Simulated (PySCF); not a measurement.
# C3H4N2S2: a tour of settings

Aim: see how C3H4N2S2 (`CSc1ncns1`) answers to the choice of functional, basis, grid and SCF options.

Computed with PySCF 2.14.0, with density-fitted response routines of our own, on a single molecule, in the gas phase or a continuum. Atoms are numbered from 0 throughout.

### Step 1. The molecule as given

11 atoms, charge 0, multiplicity 1; geometry from: GFN2-xTB.

Bonds of the start (Å): C0–S1 1.82, S1–C2 1.72, C2–N3 1.30, N3–C4 1.34, C4–N5 1.30, N5–S6 1.64, S6–C2 1.76, C0–H7 1.08, C0–H8 1.08, C0–H9 1.08, C4–H10 1.07.

### Step 2. Nuclear shieldings: PBE0/pcSseg-1

What the job is given:

```
{"job": {"kind": "nmr", "xc": "PBE0", "basis": "pcSseg-1"}, "charge": 0, "multiplicity": 1}
C     -2.128530     0.155432     0.089421
S     -1.189686    -1.392292    -0.046194
C      0.404139    -0.746454    -0.065842
N      0.702114     0.516994     0.003122
C      2.037483     0.657062    -0.038742
N      2.784301    -0.402907    -0.134642
S      1.846247    -1.741668    -0.184106
H     -3.177921    -0.119053     0.111320
H     -1.908578     0.777489    -0.771702
H     -1.841140     0.661625     1.004834
H      2.476993     1.636443     0.006568
```

Method: GIAO PBE0/pcSseg-1 NMR shielding, non-relativistic, gas phase.

Started as:

```
$ OMP_NUM_THREADS=1 python probes_run.py task.json out
```

The driver reads the jobs from task.json and runs them one after another.

What it wrote:

```text
coarse grid: 11112 points
cycle   1  E = -1021.9152848957  dE =  1.335e+00  |g| = 4.175e-01  |ddm| = 3.459e+00
cycle   2  E = -1021.8309321124  dE =  8.435e-02  |g| = 7.467e-01  |ddm| = 9.736e-01
cycle   3  E = -1021.9535037483  dE = -1.226e-01  |g| = 9.299e-02  |ddm| = 6.794e-01
cycle   4  E = -1021.9552150911  dE = -1.711e-03  |g| = 4.666e-02  |ddm| = 1.259e-01
cycle   5  E = -1021.9556983855  dE = -4.833e-04  |g| = 1.637e-02  |ddm| = 5.178e-02
cycle   6  E = -1021.9557526885  dE = -5.430e-05  |g| = 6.386e-03  |ddm| = 1.960e-02
cycle   7  E = -1021.9557622215  dE = -9.533e-06  |g| = 9.419e-04  |ddm| = 5.667e-03
final grid: 100592 points
cycle   8  E = -1021.9990434457  dE = -2.009e-05  |g| = 9.789e-03  |ddm| = 2.705e-02
cycle   9  E = -1021.9990099845  dE =  3.346e-05  |g| = 1.509e-02  |ddm| = 2.185e-02
cycle  10  E = -1021.9990649660  dE = -5.498e-05  |g| = 1.905e-03  |ddm| = 1.575e-02
cycle  11  E = -1021.9990658503  dE = -8.843e-07  |g| = 4.264e-04  |ddm| = 2.041e-03
cycle  12  E = -1021.9990658846  dE = -3.429e-08  |g| = 1.649e-04  |ddm| = 4.157e-04
cycle  13  E = -1021.9990658893  dE = -4.755e-09  |g| = 6.876e-05  |ddm| = 1.642e-04
cycle  14  E = -1021.9990658904  dE = -1.063e-09  |g| = 2.633e-05  |ddm| = 8.288e-05
cycle  15  E = -1021.9990658905  dE = -1.735e-10  |g| = 3.887e-06  |ddm| = 2.527e-05
converged SCF energy = -1021.9990658905

GIAO shielding tensors (ppm)
atom      isotropic    diamagn.    paramagn.     s11        s22        s33       span
  0 C      164.163     250.282     -86.120    151.998    159.650    180.840     28.842
  1 S      457.413    1055.859    -598.446    188.025    455.430    728.783    540.758
  2 C      -12.494     262.895    -275.390    -82.137    -34.562     79.216    161.352
  3 N      -50.305     328.472    -378.777   -251.931   -105.164    206.182    458.113
  4 C       24.346     252.198    -227.852    -46.286     34.167     85.157    131.443
  5 N      -44.852     332.258    -377.111   -244.959    -76.228    186.630    431.589
  6 S       83.562    1056.858    -973.296   -178.752    211.929    217.510    396.262
  7 H       29.463      28.088       1.375     24.225     26.721     37.444     13.219
  8 H       28.613      30.139      -1.526     23.796     26.416     35.625     11.829
  9 H       28.615      30.144      -1.528     23.801     26.412     35.633     11.832
 10 H       23.454      28.896      -5.443     19.158     24.600     26.602      7.444
```

Wall time 45 s (1 thread, shared host).

Shifts follow as δ = σ(reference) − σ, with reference shieldings (ppm) from runs at the same level and on the same kind of geometry: ¹H TMS 31.72, ¹³C TMS 186.9, ¹⁵N NH3 267.7, ³³S CS2 504. The references are single molecules in the gas phase, so shifts against H2O, NH3, PH3, H3PO4 or CFCl3 are not on the usual liquid scales and can be off by tens of ppm. Atoms listed in one row are averaged.

| atoms | environment | σ (ppm) | δ (ppm) | δ scaled to CDCl3 |
| --- | --- | --- | --- | --- |
| C2 | aromatic carbon bearing sulfur | -12.5 | 199.4 | 183.9 |
| C4 | aromatic CH between two ring heteroatoms | 24.3 | 162.6 | 156.8 |
| C0 | methyl carbon bonded to S | 164.2 | 22.8 | 15.9 |
| H10 | hydrogen on an aromatic CH between two ring heteroatoms | 23.45 | 8.26 | 7.90 |
| H7, H8, H9 | hydrogen on a methyl carbon bonded to S | 28.90 | 2.82 | 2.76 |
| S6 | aromatic ring sulfur | 84 | 420 | – |
| S1 | sulfide sulfur | 457 | 46 | – |
| N3 | pyridine-type nitrogen of an azole | -50.3 | 318.0 | – |
| N5 | pyridine-type nitrogen of an azole | -44.9 | 312.6 | – |

The scaled column applies a straight-line fit of computed shieldings to shifts measured in CDCl3, with any fitted terms for Cl, Br or S neighbours (root-mean-square error 0.16 ppm for H, 1.9 ppm for C).

The run also stored atomic charges by several schemes (e):

| atoms | Mulliken | IAO | Hirshfeld | ESP fit |
| --- | --- | --- | --- | --- |
| C0 | -0.36 | -0.50 | -0.11 | -0.32 |
| S1 | 0.12 | 0.22 | 0.05 | -0.12 |
| C2 | -0.18 | -0.14 | 0.02 | 0.27 |
| N3 | -0.42 | -0.34 | -0.18 | -0.46 |
| C4 | 0.30 | 0.08 | 0.05 | 0.43 |
| N5 | -0.49 | -0.47 | -0.21 | -0.48 |
| S6 | 0.42 | 0.46 | 0.16 | 0.17 |

Mayer bond orders: C0–S1 0.99, S1–C2 1.05, C2–N3 1.54, N3–C4 1.31, C4–N5 1.62, N5–S6 1.15, S6–C2 1.11.

Ring of atoms C2, N3, C4, N5, S6: NICS(0) -12.2, NICS(1) -11.2, NICS(1)zz -27.2 ppm (means of both faces).

### Step 3. Ultraviolet spectrum: PBE0/def2-SVPD

Settings changed since step 2:

```diff
@@ -1,2 +1,2 @@
-{"job": {"kind": "nmr", "xc": "PBE0", "basis": "pcSseg-1"}, "charge": 0, "multiplicity": 1}
+{"job": {"kind": "uv", "xc": "PBE0", "basis": "def2-SVPD", "nstates": 6, "ntriplets": 2}, "charge": 0, "multiplicity": 1}
 C     -2.128530     0.155432     0.089421
```

With the program's defaults for keys left out, this is: TDDFT PBE0/def2-SVPD, vertical, gas phase, core orbitals frozen in the response.

What it wrote:

```text
coarse grid: 11112 points
cycle   1  E = -1021.5340664477  dE =  1.278e+00  |g| = 3.972e-01  |ddm| = 5.339e+00
cycle   2  E = -1021.4502564118  dE =  8.381e-02  |g| = 7.288e-01  |ddm| = 1.939e+00
cycle   3  E = -1021.5707532035  dE = -1.205e-01  |g| = 8.827e-02  |ddm| = 1.318e+00
cycle   4  E = -1021.5723671802  dE = -1.614e-03  |g| = 4.452e-02  |ddm| = 1.965e-01
cycle   5  E = -1021.5728187230  dE = -4.515e-04  |g| = 1.647e-02  |ddm| = 8.674e-02
cycle   6  E = -1021.5728769398  dE = -5.822e-05  |g| = 6.055e-03  |ddm| = 3.228e-02
cycle   7  E = -1021.5728858587  dE = -8.919e-06  |g| = 8.684e-04  |ddm| = 8.475e-03
final grid: 100592 points
cycle   8  E = -1021.6697865399  dE = -1.825e-05  |g| = 9.826e-03  |ddm| = 8.153e-02
cycle   9  E = -1021.6697465846  dE =  3.996e-05  |g| = 1.561e-02  |ddm| = 3.665e-02
cycle  10  E = -1021.6698097617  dE = -6.318e-05  |g| = 2.006e-03  |ddm| = 2.584e-02
cycle  11  E = -1021.6698107772  dE = -1.015e-06  |g| = 4.452e-04  |ddm| = 3.742e-03
cycle  12  E = -1021.6698108187  dE = -4.148e-08  |g| = 1.525e-04  |ddm| = 7.998e-04
cycle  13  E = -1021.6698108229  dE = -4.208e-09  |g| = 6.849e-05  |ddm| = 2.668e-04
cycle  14  E = -1021.6698108240  dE = -1.076e-09  |g| = 2.656e-05  |ddm| = 1.330e-04
cycle  15  E = -1021.6698108242  dE = -1.808e-10  |g| = 5.259e-06  |ddm| = 4.126e-05
converged SCF energy = -1021.6698108242

Static polarisability (au): isotropic 86.910, principal 55.917 88.872 115.940

Singlet excitations
state   eV       nm        f      main configurations
  1   4.8296    256.7   0.18920   H->L 0.97
  2   5.0272    246.6   0.00007   H->L+1 0.97
  3   5.3519    231.7   0.00130   H-1->L 0.99
  4   5.8401    212.3   0.00149   H->L+2 0.85
  5   6.1190    202.6   0.00240   H-3->L 0.97
  6   6.1384    202.0   0.03066   H-2->L 0.72, H->L+4 0.22

Triplet excitations (Tamm-Dancoff, eV): 3.4737 4.7183
```

It took 56 s on 1 thread, shared host.

The orbitals next to the gap, with their largest atomic shares:

| orbital | eV | atoms |
| --- | --- | --- |
| HOMO−3 | -9.09 | N5 34 %, N3 18 %, S6 17 % |
| HOMO−2 | -8.58 | S6 35 %, N3 20 %, C4 14 % |
| HOMO−1 | -8.42 | N3 43 %, N5 32 %, S6 10 % |
| HOMO | -6.88 | S1 42 %, S6 14 %, N5 13 % |
| LUMO | -1.33 | C2 24 %, S6 22 %, N5 17 % |
| LUMO+1 | -0.42 | S6 41 %, S1 25 %, C2 9 % |
| LUMO+2 | 0.30 | S1 34 %, S6 25 %, C0 12 % |

With each of the 6 states as a Gaussian band of 0.4 eV half-width at 1/e, the curve within the window shown has maxima at 257 nm (ε 7,700), 203 nm (ε 1,400) L/(mol cm). Beyond the last state computed it falls off for lack of states. The curve at chosen wavelengths:

(nm, ε (L/mol/cm)): (193, 765), (197, 1132), (201, 1352), (205, 1338), (209, 1127), (213, 837), (217, 592), (221, 485), (225, 588), (229, 968), (233, 1680), (237, 2727), (241, 4022), (245, 5384), (249, 6577), (253, 7384), (257, 7672), (261, 7428), (265, 6742), (269, 5770), (273, 4680), (277, 3615), (281, 2672), (285, 1896), (289, 1297), (293, 858)

Ground-state properties from the same run:

| property | computed |
| --- | --- |
| dipole moment (D) | 2.40 |
| polarisability (Å³) | 12.88 |
| HOMO–LUMO gap (eV) | 5.55 |
| −ε(HOMO) (eV) | 6.88 |

### Step 4. Spin-spin couplings: B97-2/def2-SVPD

Settings changed since step 3:

```diff
@@ -1,2 +1,2 @@
-{"job": {"kind": "uv", "xc": "PBE0", "basis": "def2-SVPD", "nstates": 6, "ntriplets": 2}, "charge": 0, "multiplicity": 1}
+{"job": {"kind": "j", "xc": "B97-2", "basis": "def2-SVPD"}, "charge": 0, "multiplicity": 1}
 C     -2.128530     0.155432     0.089421
```

Method: B97-2/def2-SVPD indirect spin-spin coupling, non-relativistic, gas phase.

What it wrote:

```text
coarse grid: 11112 points
cycle   1  E = -1022.0494163800  dE =  1.238e+00  |g| = 4.043e-01  |ddm| = 5.315e+00
cycle   2  E = -1021.9484953207  dE =  1.009e-01  |g| = 7.769e-01  |ddm| = 2.005e+00
cycle   3  E = -1022.0867662598  dE = -1.383e-01  |g| = 9.540e-02  |ddm| = 1.396e+00
cycle   4  E = -1022.0887534967  dE = -1.987e-03  |g| = 4.571e-02  |ddm| = 2.132e-01
cycle   5  E = -1022.0892240944  dE = -4.706e-04  |g| = 1.767e-02  |ddm| = 8.932e-02
cycle   6  E = -1022.0892923288  dE = -6.823e-05  |g| = 6.597e-03  |ddm| = 3.470e-02
cycle   7  E = -1022.0893030868  dE = -1.076e-05  |g| = 8.926e-04  |ddm| = 9.241e-03
cycle   8  E = -1022.0893032871  dE = -2.003e-07  |g| = 3.363e-04  |ddm| = 2.050e-03
final grid: 100592 points
cycle   9  E = -1022.1814197418  dE = -2.750e-05  |g| = 2.602e-03  |ddm| = 9.303e-02
cycle  10  E = -1022.1814175918  dE =  2.150e-06  |g| = 3.789e-03  |ddm| = 1.067e-02
cycle  11  E = -1022.1814216314  dE = -4.040e-06  |g| = 5.165e-04  |ddm| = 5.988e-03
cycle  12  E = -1022.1814216770  dE = -4.564e-08  |g| = 2.751e-04  |ddm| = 1.159e-03
cycle  13  E = -1022.1814216947  dE = -1.765e-08  |g| = 8.529e-05  |ddm| = 6.096e-04
cycle  14  E = -1022.1814216963  dE = -1.622e-09  |g| = 3.000e-05  |ddm| = 1.684e-04
cycle  15  E = -1022.1814216965  dE = -2.212e-10  |g| = 4.609e-06  |ddm| = 4.527e-05
converged SCF energy = -1022.1814216965

Indirect spin-spin couplings (Hz)
  i      j    bonds     total        FC       PSO       DSO        SD
  0 C    1 S    1    -10.130   -11.131     0.966     0.036         -
  0 C    2 C    2     -2.802    -2.642    -0.205     0.045         -
  0 C    3 N    3     -6.663    -6.752     0.119    -0.032     0.002
  0 C    4 C    4      0.173     0.169     0.047    -0.042         -
  0 C    5 N    4      0.219     0.159     0.018     0.027     0.014
  0 C    6 S    3     -0.391    -0.237    -0.134    -0.020         -
  0 C    7 H    1    163.049   161.727     0.613     0.710         -
  0 C    8 H    1    170.461   169.274     0.428     0.759         -
  0 C    9 H    1    170.408   169.220     0.429     0.759         -
  0 C   10 H    5      0.268     0.296     0.133    -0.161         -
  1 S    2 C    1    -19.567   -15.986    -3.648     0.068         -
  1 S    3 N    2     -1.930    -2.401     0.801     0.001    -0.331
  1 S    4 C    3      2.021     2.104    -0.060    -0.024         -
  1 S    5 N    3      0.445     0.197     0.504     0.011    -0.267
  1 S    7 H    2      5.590     5.230     0.395    -0.035         -
  1 S    8 H    2     -0.429    -0.560     0.169    -0.038         -
  1 S    9 H    2     -0.431    -0.561     0.168    -0.038         -
  2 C    3 N    1    -24.577   -28.121     4.412    -0.139    -0.728
  2 C    4 C    2     -5.221    -5.264    -0.003     0.047         -
  2 C    5 N    2     -8.915    -9.743     1.474    -0.013    -0.633
  2 C    6 S    1    -25.783   -19.469    -6.384     0.070         -
  2 C    7 H    3     10.143    10.377     0.147    -0.381         -
  2 C    8 H    3      1.676     1.675    -0.203     0.204         -
  2 C    9 H    3      1.665     1.664    -0.203     0.204         -
  2 C   10 H    3     11.375    11.576     0.346    -0.546         -
  3 N    4 C    1    -14.657   -17.482     3.264    -0.123    -0.316
  3 N    5 N    2     -0.327     0.295    -0.458    -0.006    -0.157
  3 N    6 S    2      1.395    -0.196     1.491     0.003     0.097
  3 N    7 H    4     -0.992    -1.085    -0.014     0.099     0.008
  3 N    8 H    4     -0.669    -0.633     0.126    -0.175     0.013
  3 N    9 H    4     -0.669    -0.634     0.126    -0.174     0.013
  3 N   10 H    2    -13.808   -14.356     0.484     0.103    -0.039
  4 C    5 N    1    -20.642   -24.644     5.355    -0.114    -1.239
  4 C    6 S    2     -2.688    -2.711     0.031    -0.008         -
  4 C    8 H    5     -0.238    -0.247     0.089    -0.080         -
  4 C    9 H    5     -0.238    -0.247     0.089    -0.081         -
  4 C   10 H    1    244.658   243.910    -0.425     1.173         -
  5 N    6 S    1     21.922    18.527     3.386    -0.020     0.029
  5 N   10 H    2    -17.770   -18.587     0.702     0.137    -0.023
  6 S   10 H    3      3.182     3.314     0.043    -0.176         -
  7 H    8 H    2    -10.299   -10.007     2.290    -2.582         -
  7 H    9 H    2    -10.296   -10.004     2.291    -2.583         -
  7 H   10 H    6     -0.334    -0.042     0.716    -1.007         -
  8 H    9 H    2     -9.076    -8.859     2.119    -2.337         -
```

Run time: 70 s. Hardware: 1 thread, shared host.

The basis is not made for couplings: without tight functions at the nuclei these values are rough.

Couplings of 1 Hz or more, nine at most for each number of bonds, with means over like pairs (isotopes 13C, 1H, 15N, 33S):

| pair | bonds | J (Hz) | Fermi contact (Hz) | dihedral (°) |
| --- | --- | --- | --- | --- |
| C4–H10 | 1 | 244.7 | 243.9 | – |
| C0–H7 | 1 | 168.0 | 166.7 | – |
| C2–S6 | 1 | -25.8 | -19.5 | – |
| C2–N3 | 1 | -24.6 | -28.1 | – |
| N5–S6 | 1 | 21.9 | 18.5 | – |
| C4–N5 | 1 | -20.6 | -24.6 | – |
| S1–C2 | 1 | -19.6 | -16.0 | – |
| N3–C4 | 1 | -14.7 | -17.5 | – |
| C0–S1 | 1 | -10.1 | -11.1 | – |
| N5–H10 | 2 | -17.8 | -18.6 | – |
| N3–H10 | 2 | -13.8 | -14.4 | – |
| H7–H8 | 2 | -9.9 | -9.6 | – |
| C2–N5 | 2 | -8.9 | -9.7 | – |
| C2–C4 | 2 | -5.2 | -5.3 | – |
| C0–C2 | 2 | -2.8 | -2.6 | – |
| C4–S6 | 2 | -2.7 | -2.7 | – |
| S1–N3 | 2 | -1.9 | -2.4 | – |
| S1–H7 | 2 | 1.6 | 1.4 | – |
| C2–H10 | 3 | 11.4 | 11.6 | 180 |
| C0–N3 | 3 | -6.7 | -6.8 | 0 |
| C2–H7 | 3 | 4.5 | 4.6 | – |
| S6–H10 | 3 | 3.2 | 3.3 | -180 |
| S1–C4 | 3 | 2.0 | 2.1 | 180 |

The spin-dipole term was solved for some atoms only; pairs without it lack that part.

The response was solved for the nuclei of C, H, N alone, so couplings that need other nuclei can be missing.

Quadrupole couplings from the field gradients of the same density:

| atom | isotope | eQq/h (MHz) | η |
| --- | --- | --- | --- |
| S1 | 33S | 35.8 | 0.87 |
| S6 | 33S | -32.4 | 0.72 |
| N5 | 14N | -3.944 | 0.55 |
| N3 | 14N | -3.748 | 0.13 |

Shifts (PBE0/pcSseg-1, scaled to CDCl3) and these couplings together give the proton spectrum at 400 MHz below.

¹H NMR δ 7.90 (s, 1H), 2.76 (s, 3H).

(Part 1 of 2 ends here.)
